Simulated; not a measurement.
# CH6AlNO: rigid scan of one bond length in Python

How does the energy of CH6AlNO change as one bond is stretched? Wanted for CH6AlNO: a rigid scan of one bond length.

Computed with an electronic-structure code through its Python package. Level of theory: PBE/cc-pVDZ.

## (1) Starting point

Bond lengths: C1–Al2 1.924 Å, Al2–N3 1.902 Å, Al2–O4 1.906 Å, C1–H5 1.159 Å, C1–H6 1.147 Å, C1–H7 1.098 Å, N3–H8 0.981 Å, N3–H9 1.111 Å, O4–H10 0.973 Å. Angles: C1–Al2–N3 118.9°, C1–Al2–O4 121.1°, N3–Al2–O4 120.0°, Al2–C1–H5 111.2°, Al2–C1–H6 112.8°, Al2–C1–H7 112.5°, H5–C1–H6 105.4°, H5–C1–H7 107.3°, H6–C1–H7 107.3°, Al2–N3–H8 107.9°, Al2–N3–H9 105.3°, H8–N3–H9 104.7°, Al2–O4–H10 99.5°.

The script holds or builds the structure itself.

## (2) The code

Input file scan_ch6alno.py:

```python
import dft as az
import matplotlib.pyplot as plt
import numpy as np

system = (
    az.Crystal.molecule()
    .atom("C", [-1.1379, 0.9796, -0.0504])
    .atom("Al", [0.4721, -0.0723, -0.1203])
    .atom("N", [0.4437, -1.8419, 0.5755])
    .atom("O", [2.0799, 0.6363, -0.8581])
    .atom("H", [-1.482, 1.2905, -1.113])
    .atom("H", [-1.0015, 1.9624, 0.5247])
    .atom("H", [-1.9715, 0.4399, 0.4183])
    .atom("H", [-0.4338, -1.9907, 0.9871])
    .atom("H", [1.1568, -1.8331, 1.4272])
    .atom("H", [1.9571, 0.378, -1.788])
)

symbols = [site.symbol for site in system.cartesian_sites]
start = np.array([site.position_ang for site in system.cartesian_sites])
axis = (start[6] - start[0]) / np.linalg.norm(start[6] - start[0])
moving = [6]
lengths, energies = [0.93, 1.01, 1.1, 1.21, 1.37, 1.65, 1.98, 2.42], []
for length in lengths:
    xyz = start.copy()
    xyz[moving] += (length - np.linalg.norm(start[6] - start[0])) * axis
    point = az.Crystal.molecule()
    for symbol, place in zip(symbols, xyz):
        point = point.atom(symbol, place.tolist())
    calculation = (
        point.calculation()
        .basis(gaussian="cc-pVDZ")
        .functional("PBE")
        .spin("collinear")
    )
    data = calculation.run(threads=1).report
    energies.append(data["free_energy_ev"])
    print(f"r = {length:6.3f} A  E = {energies[-1]:.5f} eV  <S^2> = {abs(data['mean_field']['state']['spin_squared']):.3f}")

print("energy above the lowest point (eV):", [round(e - min(energies), 3) for e in energies])
plt.figure(figsize=(4.5, 3))
plt.plot(lengths, np.array(energies) - min(energies), "o-")
plt.xlabel("bond length (A)")
plt.ylabel("E - E(min) (eV)")
plt.tight_layout()
plt.savefig("scan.png", dpi=100)
```

## (3) The input behind the calls

The engine receives this input (first run):

```yaml
crystal:
  periodic: [false, false, false]
  atoms:
    - { symbol: C, position_ang: [-1.1379, 0.9796, -0.0504] }
    - { symbol: Al, position_ang: [0.4721, -0.0723, -0.1203] }
    - { symbol: "N", position_ang: [0.4437, -1.8419, 0.5755] }
    - { symbol: O, position_ang: [2.0799, 0.6363, -0.8581] }
    - { symbol: H, position_ang: [-1.482, 1.2905, -1.113] }
    - { symbol: H, position_ang: [-1.0015, 1.9624, 0.5247] }
    - { symbol: H, position_ang: [-1.8438841614065011, 0.5225226824483102, 0.34654670879465815] }
    - { symbol: H, position_ang: [-0.4338, -1.9907, 0.9871] }
    - { symbol: H, position_ang: [1.1568, -1.8331, 1.4272] }
    - { symbol: H, position_ang: [1.9571, 0.378, -1.788] }
basis:
  gaussian:
    orbitals: cc-pVDZ
hamiltonian:
  xc: pbe
magnetization:
  spin_polarized: true
```

## (4) Running it

Run with:

```
$ python scan_ch6alno.py
```

The program printed:

```text
r =  0.930 A  E = -11260.34343 eV  <S^2> = 0.000
r =  1.010 A  E = -11260.89110 eV  <S^2> = 0.000
r =  1.100 A  E = -11261.08128 eV  <S^2> = 0.000
r =  1.210 A  E = -11260.95008 eV  <S^2> = 0.000
r =  1.370 A  E = -11260.40825 eV  <S^2> = 0.000
r =  1.650 A  E = -11259.18977 eV  <S^2> = 0.000
r =  1.980 A  E = -11257.89047 eV  <S^2> = 0.000
r =  2.420 A  E = -11256.74795 eV  <S^2> = 0.513
energy above the lowest point (eV): [0.738, 0.19, 0.0, 0.131, 0.673, 1.892, 3.191, 4.333]
```

Wall time 36 s (1 thread of Arm Neoverse V2, shared host); peak memory 0.31 GiB.

## (5) Inputs of later runs

The engine's inputs for some of the other runs:

Run 5, against run 1:

```diff
@@ -10 +10 @@
-    - { symbol: H, position_ang: [-1.8438841614065011, 0.5225226824483102, 0.34654670879465815] }
+    - { symbol: H, position_ang: [-2.177898173254738, 0.3062710483378333, 0.5343494527405179] }
```

Run 6, against run 1:

```diff
@@ -10 +10 @@
-    - { symbol: H, position_ang: [-1.8438841614065011, 0.5225226824483102, 0.34654670879465815] }
+    - { symbol: H, position_ang: [-2.3904525444308886, 0.16865637208571177, 0.6538602897969741] }
```

Run 7, against run 1:

```diff
@@ -10 +10 @@
-    - { symbol: H, position_ang: [-1.8438841614065011, 0.5225226824483102, 0.34654670879465815] }
+    - { symbol: H, position_ang: [-2.6409630533170665, 0.00646764650285403, 0.7947123477563689] }
```

## (6) The runs side by side

One row for each of the 8 runs:

```csv
run,distance (Å),energy from run 3 (eV),<S²>,SCF cycles,CPU time (s)
1,0.93,0.7378,0.00,19,3.5
2,1.01,0.1902,0.00,19,3.5
3,1.10,0.0000,0.00,19,3.5
4,1.21,0.1312,0.00,19,3.6
5,1.37,0.6730,0.00,17,3.3
6,1.65,1.8915,0.00,19,3.8
7,1.98,3.1908,0.00,22,4
8,2.42,4.3333,0.51,61,9.7
```

## (7) Results

| quantity | value |
| --- | --- |
| runs compared | 8 |
| range of energy | 4.333 eV |
| lowest point, distance (Å) | 1.10 |

What this shows: The curve has its lowest point inside the range, at 1.10. The ends stand 0.738 and 4.33 eV above it. The distance scanned is the script's pair 0, 6. <S²> moves from 0.00 to 0.51: along the scan the mean field breaks spin symmetry. The rest of the molecule is held rigid at a force-field or estimated start geometry, and the basis set is modest; single-reference methods fail as a bond breaks.
